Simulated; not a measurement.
# CdTe (Cmcm): the structure under pressure, part 3 of 4

The task, for CdTe (Cmcm): follow the structure under pressure.

DFT r2SCAN, scalar-relativistic, plane waves, PAW.

### 4 Cell and atoms relaxed at 10 GPa

It takes the final geometry of step 3.

Contents of input.yaml:

```yaml
crystal:
  lattice:
    - [2.8700278757, -2.8700770122, 0.0]
    - [2.8700278757, 2.8700770122, 0.0]
    - [0.0, 0.0, 5.7420608167]
  atoms:
    - { symbol: Cd, position: [0.2500116984, 0.7499883016, 0.25] }
    - { symbol: Cd, position: [0.7499883016, 0.2500116984, 0.75] }
    - { symbol: Te, position: [0.750008377, 0.249991623, 0.25] }
    - { symbol: Te, position: [0.249991623, 0.750008377, 0.75] }
scf:
  occupations: { method: gaussian, width: 0.08 }
output:
  forces: true
  stress: true
  eigenvalues: true
hamiltonian:
  xc: r2scan
basis:
  ecutwfc: 450
kpoints:
  mp_grid: { grid: [12, 12, 10] }
relax:
  f_tol: 0.005
  max_steps: 60
  cell: { stress_tol: 0.03, p_target: 10 }
```

The run is started by

```
$ dft run input.yaml --threads 1 --pin off --max-ram 2867MiB --backend cpu --events-out ev --progress --plain --runs-dir out
```

Standard output:

```text
Warning: basis.ecutwfc = 450 eV is below the records' recommended 500 eV, and the density's cutoff is lower with it unless basis.ecutrho_ratio is high enough to keep the records' density cutoff: compare with a run at a higher cutoff
Engine: dft, x86_64-unknown-linux-gnu
Pseudopotentials: kind: paw
Pseudopotential: Cd, paw, valence charge 20, recommended cutoff 500 eV (meta_gga), Cd.paw
Pseudopotential: Te, paw, valence charge 16, recommended cutoff 500 eV (meta_gga), Te.paw
Functional definition: r2SCAN
  parameter k0 = 0.174
  parameter k1 = 0.065
  parameter a1 = 4.9479
  exchange = r2scan_x(k0 = k0, k1 = k1, a1 = a1)
  correlation = r2scan_c
Crystal: 4 atoms, lattice volume = 94.597 Å³
Basis set: ecut = 450 eV, 1999 PW (Γ), exchange–correlation on 120×120×160 points (64 copies of the dense FFT grid, shifted against one another)
Bands: 44, of which v1, the nominal top of the filled ones, is band 36 counted from 1 (35 counted from 0)
Symmetry: 8 space group operations
Space group: Cmcm (ITA 63), of the structure as read, at distance tolerance 4.6e-5 Å
k-points: 258 of 1440
Non-local potential: Cd, projectors of the file, l = 0: 3, l = 1: 2, l = 2: 2, l = 3: 1
Non-local potential: Te, projectors of the file, l = 0: 2, l = 1: 2, l = 2: 2, l = 3: 2
PAW form: soft (Blöchl's): semilocal exchange-correlation on the pseudo side does not see the compensation charge
PAW frozen core: Cd, regenerated for the run's functional (the file was generated under x = pbe(κ = 0.804, μ = 0.2195149727645171), c = pbe(β = 0.06672455060314922))
PAW frozen core: Te, regenerated for the run's functional (the file was generated under x = pbe(κ = 0.804, μ = 0.2195149727645171), c = pbe(β = 0.06672455060314922))
PAW one-centre angular grid: Cd, 590 points (default); XC on 160 Gauss nodes
PAW one-centre angular grid: Te, 590 points (default); XC on 160 Gauss nodes
Initial density: superposition of atomic densities (neutral atoms: chi_scale 0, normalization atom), corrected by the library's trained network
Initial wavefunctions: pseudopotential atomic-orbital guess
Functional: x = r2scan, c = r2scan; τ floored in thin density (d = 2e-4 eV/Å³)
SCF iter   1: F=—  HF=-30526.889648 eV  |F-HF|=—  |Δ(HF+E_count)|=         —  Δρ=5.51e-3  dr2=1.63e-2  dr2_τ=2.17e-2  ethr=1.77e-3  ⟨swp⟩=7.2  Hψ=44968  notcnv=0  defer=151
preconditioner: auto → LDOS  [metal: Δε(μ)=0.005 eV  Ē_g=13.029 eV  σ=0.080 eV  W_gap=0.03  n_scr=28 (ndim 8)  ℏωp=22.9 eV  f_vac=0.011  D(μ)=1.47/eV (n_scr^D=6)  β→1.0]
SCF iter   2: F=—  HF=-30526.940333 eV  |F-HF|=—  |Δ(HF+E_count)|=   5.07e-2  Δρ=2.70e-3  dr2=6.02e-3  dr2_τ=2.63e-4  ethr=2.26e-5  ⟨swp⟩=2.0  Hψ=24119  notcnv=0  defer=649
preconditioner: auto → Kerker (q_TF=auto, 2.607 Å⁻¹)  [metal: Δε(μ)=0.016 eV  Ē_g=12.953 eV  σ=0.080 eV  W_gap=0.11  n_scr=28 (ndim 8)  ℏωp=22.9 eV  f_vac=0.009  D(μ)=1.45/eV (n_scr^D=6)  β→0.5]
SCF iter   3: F=—  HF=-30526.938371 eV  |F-HF|=—  |Δ(HF+E_count)|=   1.96e-3  Δρ=1.01e-3  dr2=9.91e-4  dr2_τ=2.18e-5  ethr=8.36e-6  ⟨swp⟩=2.0  Hψ=19251  notcnv=0  defer=649
SCF iter   4: F=—  HF=-30526.938557 eV  |F-HF|=—  |Δ(HF+E_count)|=   1.86e-4  Δρ=2.02e-4  dr2=7.30e-5  dr2_τ=3.77e-6  ethr=1.38e-6  ⟨swp⟩=2.0  Hψ=15366  notcnv=0  defer=649
SCF iter   5: F=—  HF=-30526.938546 eV  |F-HF|=—  |Δ(HF+E_count)|=   1.11e-5  Δρ=5.63e-5  dr2=3.90e-6  dr2_τ=3.99e-8  ethr=1.01e-7  ⟨swp⟩=2.0  Hψ=14797  notcnv=0  defer=649
SCF iter   6: F=—  HF=-30526.938545 eV  |F-HF|=—  |Δ(HF+E_count)|=   8.81e-7  Δρ=1.38e-5  dr2=1.01e-7  dr2_τ=4.90e-9  ethr=5.42e-9  ⟨swp⟩=2.0  Hψ=17958  notcnv=0  defer=649
SCF iter   7: F=-30526.938545 eV  HF=-30526.938545 eV  |F-HF|=3.30e-9  |Δ(HF+E_count)|=   6.93e-8  Δρ=2.73e-6  dr2=5.71e-9  dr2_τ=1.63e-10  ethr=1.39e-10  ⟨swp⟩=10.5  Hψ=51801  notcnv=0
SCF 1 converged in 7 iterations: F = -30526.938545 eV  dr2 = 5.71e-9
relax step   1: F+E_penalty+E_count = -30526.93854492 eV  Δ(F+E_penalty+E_count) = +0.000e0 eV  max|allowed force component| = 4.981e-5 eV/Å  Δτ_max = 0.0000 Å  P = +13.996 GPa  Ω = 94.597 Å³  (7 SCF iters, dr2 threshold 1.00e-7 eV, accepted)
Crystal: 4 atoms, lattice volume = 105.945 Å³
Basis set: ecut = 450 eV, 2301 PW (Γ), exchange–correlation on 120×120×160 points (64 copies of the dense FFT grid, shifted against one another)
Initial density: handed on by an earlier stage of this run
Initial wavefunctions: those handed on with the density
iter 1 solved again at ethr=4.28e-5 eV; its pass at ethr=3.10e-3 eV (dr2=3.08e-2 eV) is discarded
SCF iter   1: F=—  HF=-30526.841608 eV  |F-HF|=—  |Δ(HF+E_count)|=         —  Δρ=5.93e-3  dr2=3.10e-2  dr2_τ=7.43e-1  ethr=4.28e-5  ⟨swp⟩=1.8  Hψ=60789  notcnv=0
preconditioner: auto → LDOS  [metal: Δε(μ)=0.010 eV  Ē_g=12.372 eV  σ=0.080 eV  W_gap=0.07  n_scr=28 (ndim 8)  ℏωp=21.6 eV  f_vac=0.028  D(μ)=1.33/eV (n_scr^D=6)  β→1.0]
SCF iter   2: F=—  HF=-30527.535133 eV  |F-HF|=—  |Δ(HF+E_count)|=   6.94e-1  Δρ=7.25e-3  dr2=4.25e-2  dr2_τ=4.18e-4  ethr=4.28e-5  ⟨swp⟩=2.6  Hψ=23683  notcnv=0
SCF iter   3: F=—  HF=-30527.522598 eV  |F-HF|=—  |Δ(HF+E_count)|=   1.25e-2  Δρ=2.35e-3  dr2=5.93e-3  dr2_τ=6.38e-5  ethr=4.28e-5  ⟨swp⟩=2.8  Hψ=22225  notcnv=0  defer=1
SCF iter   4: F=—  HF=-30527.521620 eV  |F-HF|=—  |Δ(HF+E_count)|=   9.78e-4  Δρ=6.94e-4  dr2=5.21e-4  dr2_τ=4.14e-6  ethr=8.23e-6  ⟨swp⟩=2.8  Hψ=19666  notcnv=0  defer=1
SCF iter   5: F=—  HF=-30527.521530 eV  |F-HF|=—  |Δ(HF+E_count)|=   8.97e-5  Δρ=5.08e-5  dr2=2.70e-6  dr2_τ=6.18e-8  ethr=7.24e-7  ⟨swp⟩=2.0  Hψ=15996  notcnv=0  defer=1
SCF iter   6: F=—  HF=-30527.521523 eV  |F-HF|=—  |Δ(HF+E_count)|=   7.20e-6  Δρ=2.82e-5  dr2=7.23e-7  dr2_τ=2.09e-8  ethr=5.56e-10  ⟨swp⟩=7.8  Hψ=52025  notcnv=0
SCF iter   7: F=-30527.521523 eV  HF=-30527.521523 eV  |F-HF|=1.37e-8  |Δ(HF+E_count)|=   1.25e-7  Δρ=9.65e-6  dr2=7.70e-8  dr2_τ=1.37e-9  ethr=5.56e-10  ⟨swp⟩=4.4  Hψ=36173  notcnv=0
SCF 2 converged in 7 iterations: F = -30527.521523 eV  dr2 = 7.70e-8
relax step   2: F+E_penalty+E_count = -30527.52152285 eV  Δ(F+E_penalty+E_count) = -5.830e-1 eV  max|allowed force component| = 1.699e-5 eV/Å  Δτ_max = 0.0000 Å  P = +3.697 GPa  Ω = 105.945 Å³  energy of the carried Pulay correction = -7.338e-3 eV  (7 SCF iters, dr2 threshold 4.00e-7 eV, rejected (line search))
Crystal: 4 atoms, lattice volume = 98.698 Å³
Basis set: ecut = 450 eV, 2157 PW (Γ), exchange–correlation on 120×120×160 points (64 copies of the dense FFT grid, shifted against one another)
iter 1 solved again at ethr=1.88e-5 eV; its pass at ethr=3.10e-3 eV (dr2=1.35e-2 eV) is discarded
SCF iter   1: F=—  HF=-30526.883528 eV  |F-HF|=—  |Δ(HF+E_count)|=         —  Δρ=3.66e-3  dr2=1.43e-2  dr2_τ=2.65e-1  ethr=1.88e-5  ⟨swp⟩=2.0  Hψ=55709  notcnv=0
preconditioner: auto → Kerker (q_TF=auto, 2.589 Å⁻¹)  [metal: Δε(μ)=0.008 eV  Ē_g=12.777 eV  σ=0.080 eV  W_gap=0.05  n_scr=28 (ndim 8)  ℏωp=22.4 eV  f_vac=0.009  D(μ)=1.54/eV (n_scr^D=6)]
SCF iter   2: F=—  HF=-30527.234498 eV  |F-HF|=—  |Δ(HF+E_count)|=   3.51e-1  Δρ=1.40e-3  dr2=1.93e-3  dr2_τ=3.04e-4  ethr=1.88e-5  ⟨swp⟩=2.4  Hψ=23336  notcnv=0
SCF iter   3: F=—  HF=-30527.234768 eV  |F-HF|=—  |Δ(HF+E_count)|=   2.70e-4  Δρ=9.86e-4  dr2=1.03e-3  dr2_τ=2.12e-5  ethr=2.68e-6  ⟨swp⟩=1.1  Hψ=12400  notcnv=0  defer=1
SCF iter   4: F=—  HF=-30527.234980 eV  |F-HF|=—  |Δ(HF+E_count)|=   2.12e-4  Δρ=3.03e-4  dr2=1.41e-4  dr2_τ=2.99e-6  ethr=1.43e-6  ⟨swp⟩=2.0  Hψ=14864  notcnv=0  defer=1
SCF iter   5: F=—  HF=-30527.234980 eV  |F-HF|=—  |Δ(HF+E_count)|=   1.37e-7  Δρ=8.22e-5  dr2=5.41e-6  dr2_τ=3.08e-7  ethr=1.95e-7  ⟨swp⟩=2.0  Hψ=15995  notcnv=0  defer=1
SCF iter   6: F=—  HF=-30527.234978 eV  |F-HF|=—  |Δ(HF+E_count)|=   2.31e-6  Δρ=2.80e-5  dr2=9.75e-7  dr2_τ=9.23e-9  ethr=7.51e-9  ⟨swp⟩=2.0  Hψ=16015  notcnv=0  defer=1
SCF iter   7: F=—  HF=-30527.234978 eV  |F-HF|=—  |Δ(HF+E_count)|=   8.94e-8  Δρ=2.24e-5  dr2=4.95e-7  dr2_τ=4.11e-9  ethr=1.35e-9  ⟨swp⟩=1.5  Hψ=13776  notcnv=0  defer=1
SCF iter   8: F=—  HF=-30527.234978 eV  |F-HF|=—  |Δ(HF+E_count)|=   2.41e-8  Δρ=1.53e-5  dr2=2.65e-7  dr2_τ=1.96e-9  ethr=6.87e-10  ⟨swp⟩=1.0  Hψ=11342  notcnv=0  defer=1
SCF iter   9: F=—  HF=-30527.234978 eV  |F-HF|=—  |Δ(HF+E_count)|=   2.17e-9  Δρ=6.49e-6  dr2=4.88e-8  dr2_τ=5.21e-10  ethr=3.68e-10  ⟨swp⟩=2.1  Hψ=12985  notcnv=0  defer=1
SCF iter  10: F=—  HF=-30527.234978 eV  |F-HF|=—  |Δ(HF+E_count)|=   1.34e-9  Δρ=2.50e-7  dr2=3.26e-11  dr2_τ=2.20e-12  ethr=6.78e-11  ⟨swp⟩=2.0  Hψ=16012  notcnv=0  defer=1
SCF iter  11: F=-30527.234978 eV  HF=-30527.234978 eV  |F-HF|=0.00e0  |Δ(HF+E_count)|=  1.16e-10  Δρ=6.83e-8  dr2=2.42e-12  dr2_τ=2.71e-13  ethr=1.00e-12  ⟨swp⟩=6.2  Hψ=49424  notcnv=0
the search or the solves at the SCF's close seem to have found levels that the self-consistency loop had missed (the run counts 2). By its estimate they hold under 1e-12 electrons; where the run keeps them, the occupations were computed again with them
SCF 3 converged in 11 iterations: F = -30527.234978 eV  dr2 = 2.42e-12
relax step   3: F+E_penalty+E_count = -30527.23497763 eV  Δ(F+E_penalty+E_count) = -2.964e-1 eV  max|allowed force component| = 3.358e-5 eV/Å  Δτ_max = 0.0000 Å  P = +9.546 GPa  Ω = 98.698 Å³  energy of the carried Pulay correction = -2.814e-3 eV  (11 SCF iters, accepted)
Crystal: 4 atoms, lattice volume = 98.252 Å³
iter 1 solved again at ethr=8.92e-8 eV; its pass at ethr=3.10e-3 eV (dr2=6.42e-5 eV) is discarded
SCF iter   1: F=—  HF=-30527.206675 eV  |F-HF|=—  |Δ(HF+E_count)|=         —  Δρ=2.62e-4  dr2=6.35e-5  dr2_τ=1.13e-3  ethr=8.92e-8  ⟨swp⟩=2.9  Hψ=50362  notcnv=0
preconditioner: auto → LDOS  [metal: Δε(μ)=0.027 eV  Ē_g=12.790 eV  σ=0.080 eV  W_gap=0.19  n_scr=28 (ndim 8)  ℏωp=22.5 eV  f_vac=0.012  D(μ)=1.50/eV (n_scr^D=6)  β→1.0]
SCF iter   2: F=—  HF=-30527.208062 eV  |F-HF|=—  |Δ(HF+E_count)|=   1.39e-3  Δρ=3.24e-4  dr2=7.97e-5  dr2_τ=5.65e-7  ethr=8.81e-8  ⟨swp⟩=2.6  Hψ=21012  notcnv=0
SCF iter   3: F=—  HF=-30527.208043 eV  |F-HF|=—  |Δ(HF+E_count)|=   1.92e-5  Δρ=1.10e-4  dr2=1.28e-5  dr2_τ=1.60e-7  ethr=8.81e-8  ⟨swp⟩=3.0  Hψ=23263  notcnv=0
SCF iter   4: F=—  HF=-30527.208042 eV  |F-HF|=—  |Δ(HF+E_count)|=   6.66e-7  Δρ=5.34e-5  dr2=3.01e-6  dr2_τ=1.42e-8  ethr=1.78e-8  ⟨swp⟩=1.6  Hψ=11688  notcnv=0
SCF iter   5: F=-30527.208042 eV  HF=-30527.208042 eV  |F-HF|=2.42e-9  |Δ(HF+E_count)|=   2.82e-7  Δρ=3.81e-6  dr2=1.66e-8  dr2_τ=3.39e-10  ethr=5.56e-10  ⟨swp⟩=3.8  Hψ=42218  notcnv=0
SCF 4 converged in 5 iterations: F = -30527.208042 eV  dr2 = 1.66e-8
relax step   4: F+E_penalty+E_count = -30527.20804173 eV  Δ(F+E_penalty+E_count) = +2.694e-2 eV  max|allowed force component| = 1.917e-5 eV/Å  Δτ_max = 0.0000 Å  P = +9.985 GPa  Ω = 98.252 Å³  energy of the carried Pulay correction = -2.517e-3 eV  (5 SCF iters, dr2 threshold 4.00e-7 eV, accepted)
Basis set: ecut = 450 eV, 2157 PW (Γ), exchange–correlation on 120×120×180 points (64 copies of the dense FFT grid, shifted against one another)
Initial wavefunctions: pseudopotential atomic-orbital guess (no wavefunctions were taken with the density)
iter 1 solved again at ethr=4.78e-8 eV; its pass at ethr=3.10e-3 eV (dr2=3.44e-5 eV) is discarded
SCF iter   1: F=—  HF=-30527.210369 eV  |F-HF|=—  |Δ(HF+E_count)|=         —  Δρ=2.82e-4  dr2=3.50e-6  dr2_τ=1.34e-5  ethr=4.78e-8  ⟨swp⟩=4.0  Hψ=74579  notcnv=0
preconditioner: auto → LDOS  [metal: Δε(μ)=0.004 eV  Ē_g=12.789 eV  σ=0.080 eV  W_gap=0.03  n_scr=28 (ndim 8)  ℏωp=22.5 eV  f_vac=0.013  D(μ)=1.50/eV (n_scr^D=6)  β→1.0]
SCF iter   2: F=—  HF=-30527.210701 eV  |F-HF|=—  |Δ(HF+E_count)|=   3.32e-4  Δρ=2.74e-5  dr2=3.74e-7  dr2_τ=2.39e-8  ethr=4.87e-9  ⟨swp⟩=2.0  Hψ=20170  notcnv=0
SCF iter   3: F=—  HF=-30527.210701 eV  |F-HF|=—  |Δ(HF+E_count)|=   1.37e-7  Δρ=1.38e-5  dr2=1.19e-7  dr2_τ=6.52e-9  ethr=5.19e-10  ⟨swp⟩=2.0  Hψ=20662  notcnv=0
SCF iter   4: F=—  HF=-30527.210701 eV  |F-HF|=—  |Δ(HF+E_count)|=   1.50e-8  Δρ=2.89e-6  dr2=5.37e-9  dr2_τ=2.77e-10  ethr=1.65e-10  ⟨swp⟩=2.1  Hψ=19654  notcnv=0
SCF iter   5: F=—  HF=-30527.210701 eV  |F-HF|=—  |Δ(HF+E_count)|=   1.18e-9  Δρ=5.34e-7  dr2=1.71e-10  dr2_τ=6.02e-12  ethr=7.46e-12  ⟨swp⟩=2.8  Hψ=20724  notcnv=0
SCF iter   6: F=-30527.210701 eV  HF=-30527.210701 eV  |F-HF|=0.00e0  |Δ(HF+E_count)|=  4.37e-11  Δρ=7.06e-8  dr2=4.46e-12  dr2_τ=1.44e-13  ethr=1.00e-12  ⟨swp⟩=6.9  Hψ=52615  notcnv=0
SCF 5 converged in 6 iterations: F = -30527.210701 eV  dr2 = 4.46e-12
relax step   5: F+E_penalty+E_count = -30527.21070114 eV  Δ(F+E_penalty+E_count) = -2.659e-3 eV  max|allowed force component| = 2.019e-5 eV/Å  Δτ_max = 0.0000 Å  P = +9.995 GPa  Ω = 98.252 Å³  stress off target by 6.35e-3 GPa  SCF on the basis re-selected at this cell (its energy is not comparable with the rows above)  (6 SCF iters)
basis re-selected at this cell: Δ(F+E_penalty+E_count) = -2.659e-3 eV, ΔP = +0.010 GPa vs the last step (what re-selecting the basis moved, of the pressure what is left beyond the Pulay correction that the steps carried, after the strain that the cell walked since its last selection, with what the two solves' SCF thresholds leave and, on support functions, any second-order correction that the steps lacked; it is no measure of the basis error at this ecutwfc). The dense FFT grid was sized anew with the basis: this SCF ran on 30×30×45 points, the steps before it on 30×30×40, so part of this shift can come from that change (see relax.cell in the input reference). This SCF's stress stands 6.35e-3 GPa from its target on what of the cell is left free (relax.cell.stress_tol is 3.00e-2 GPa) and its largest allowed force component is 2.02e-5 eV/Å (relax.f_tol is 5.00e-3 eV/Å): within both
SCF converged after 6 iterations
Free energy (F): -30527.210701 eV
Harris-Foulkes:  -30527.210701 eV  (|F-HF|=0.00e0)
Internal energy: -30527.205912 eV  (E = F + TS)
E sigma→0 (E₀):  -30527.208306 eV
Entropy (-TS):   -0.004789 eV (-1.197 meV/atom)
Fermi energy:    12.468140 eV
--- Per-component energies (eV) ---
  E_band       = -1317.997054
  E_kinetic    = 1378.587237
  E_local      = -8474.734739  (includes V_loc(G=0)·N_el)
  E_nonlocal   = -550.205211
  E_hartree    = 4453.421968
  E_xc         = -570.872493
  E_vxc        = -719.773239  (∫ρ·V_xc dr)
  E_paw        = -17585.962047  (= ΣΔE_a)
  E_vpaw       = -1906.604187  (= ΣTr[D̂ρ^β])
  E_aug_tail   = -0.000007  (compensation charges beyond the density's cutoff)
  E_vtau       = 47.889014  (kinetic-family band-sum trace: ∫τ·v_τ [+ j·A + Jᵃ·Aᵃ] dr)
  E_ewald      = -9176.880789
  E_core_change = -0.559830  (= ΣΔE_core)
  E_smearing   = -0.004789  (= −TS)
  E_closure    = 0.000000  (closes the sum)
  Σ components = -30527.210701   (vs F -30527.210701, Δ=0.00e0)
--- Forces (eV/Å), atoms counted from 1 ---
  atom   1  Cd    -0.00000000     0.00002019     0.00000000
  atom   2  Cd     0.00000000    -0.00002019    -0.00000000
  atom   3  Te     0.00000000    -0.00001401     0.00000000
  atom   4  Te    -0.00000000     0.00001401     0.00000000
  max |Σ_I F_I| component: 1.69e-21 eV/Å
--- Stress (GPa, compression-positive) ---
        9.996403       0.000000      -0.000000
        0.000000       9.996159       0.000000
       -0.000000       0.000000       9.993651
  P = ⅓ Tr σ = 9.9954 GPa (99.954 kbar)
--- Band table (eV; the first three rows and the last of 258) ---
  k-point 0: bands = ["-93.0769", "-93.0769", "-53.2370", "-53.2370", "-53.2367", "-53.2367", "-53.2359", "-53.2353", "-24.7488", "-24.7473", "-24.7468", "-24.7461", "-24.7344", "-24.7331", "-24.7311", "-24.7311", "-24.7266", "-24.7266", "-0.5503", "0.5623", "3.3392", "3.3883", "3.3901", "3.4403", "3.4417", "3.4417", "3.4631", "3.6250", "3.6250", "4.6962", "7.2939", "9.7662", "9.7662", "11.3979", "11.7863", "11.7864", "11.7908", "14.2520", "16.8048", "20.0993", "20.1036", "20.1036", "21.0631", "21.2347"]
  k-point 1: bands = ["-93.0769", "-93.0768", "-53.2370", "-53.2370", "-53.2367", "-53.2367", "-53.2359", "-53.2353", "-24.7488", "-24.7472", "-24.7469", "-24.7461", "-24.7344", "-24.7331", "-24.7310", "-24.7310", "-24.7267", "-24.7267", "-0.5148", "0.5543", "3.3417", "3.3745", "3.3901", "3.4378", "3.4445", "3.4445", "3.4612", "3.6185", "3.6185", "4.5137", "7.5140", "9.8112", "9.8112", "11.5090", "11.5304", "11.7303", "11.7303", "14.6213", "16.8400", "19.7059", "20.0693", "20.0693", "20.4347", "21.4557"]
  k-point 2: bands = ["-93.0768", "-93.0768", "-53.2369", "-53.2369", "-53.2367", "-53.2367", "-53.2359", "-53.2354", "-24.7486", "-24.7470", "-24.7470", "-24.7460", "-24.7343", "-24.7332", "-24.7307", "-24.7307", "-24.7270", "-24.7270", "-0.4116", "0.5236", "3.3337", "3.3489", "3.3954", "3.4306", "3.4529", "3.4530", "3.4559", "3.6003", "3.6003", "4.1252", "8.0056", "9.9423", "9.9424", "11.0076", "11.5702", "11.5702", "11.8574", "15.4291", "16.9460", "19.0989", "19.1169", "20.0635", "20.0635", "21.9870"]
  k-point 257: bands = ["-93.0768", "-93.0768", "-53.2371", "-53.2371", "-53.2371", "-53.2371", "-53.2356", "-53.2356", "-24.7492", "-24.7492", "-24.7442", "-24.7442", "-24.7295", "-24.7295", "-24.7295", "-24.7295", "-24.7285", "-24.7285", "0.7762", "0.7762", "3.2618", "3.2618", "3.4450", "3.4450", "3.4450", "3.4450", "3.6241", "3.6241", "4.4794", "4.4794", "8.3921", "8.3921", "8.3921", "8.3921", "8.5006", "8.5006", "15.5478", "15.5478", "17.9331", "17.9331", "19.6839", "19.6839", "19.6839", "19.6839"]
--- Relaxed structure (4 steps of the walk, 3 accepted, 1 SCFs on fresh bases) ---
  F+E_penalty+E_count = -30527.21070114 eV   max|allowed force component| = 2.019e-5 eV/Å   (the final SCF, on the basis selected at the relaxed cell)
  cell:  # Å, volume = 98.2515 Å³
    - [2.906572763054776, -2.9065784965562167, -4.0487060352160135e-18]
    - [2.906572763054776, 2.9065784965562167, 4.0487060352160135e-18]
    - [0.0, 8.100101908182057e-18, 5.814952061247536]
  atoms:
    - { symbol: Cd, position: [0.25000396138198433, 0.7499960386180156, 0.25000000000000006] }
    - { symbol: Cd, position: [0.7499960386180156, 0.25000396138198433, 0.75] }
    - { symbol: Te, position: [0.7500025683577238, 0.24999743164227622, 0.25000000000000006] }
    - { symbol: Te, position: [0.24999743164227622, 0.7500025683577238, 0.75] }
```

Wall time 5.4 min (1 thread of Intel Xeon at 2.30GHz, shared host); peak memory 1.2 GiB.

Step by step:

```csv
step,E - E(step 1) (eV/cell),largest force component (eV/Å),pressure (GPa),volume (Å³)
1,0.0000,0.0001,14.00,94.60
2,-0.5830,0.0000,3.70,105.94
3,-0.2964,0.0000,9.55,98.70
4,-0.2695,0.0000,9.98,98.25
5,-0.2722,0.0000,10.00,98.25
```

Step 1 is the start. Step 5 repeats the geometry before it on a plane-wave basis chosen anew for that cell, so its energy need not be comparable with the rows above. Step 2 was tried and not accepted. The cutoff lies under the recommended one, as the log warns, so the cell and pressures carry a basis error.

Lengths and angles in the start's conventional setting:

«Before» is this run's own start.

|  | before | after | change |
| --- | --- | --- | --- |
| a (Å) | 5.740 | 5.813 | +1.3 % |
| b (Å) | 5.740 | 5.813 | +1.3 % |
| c (Å) | 5.742 | 5.815 | +1.3 % |
| volume (Å³/atom) | 23.65 | 24.56 | +3.9 % |
| shortest distance (Å) | 2.870 | 2.907 | +1.3 % |
| space group (0.01 Å) | Fm-3m | Fm-3m | same |

[end of part 3 of 4]
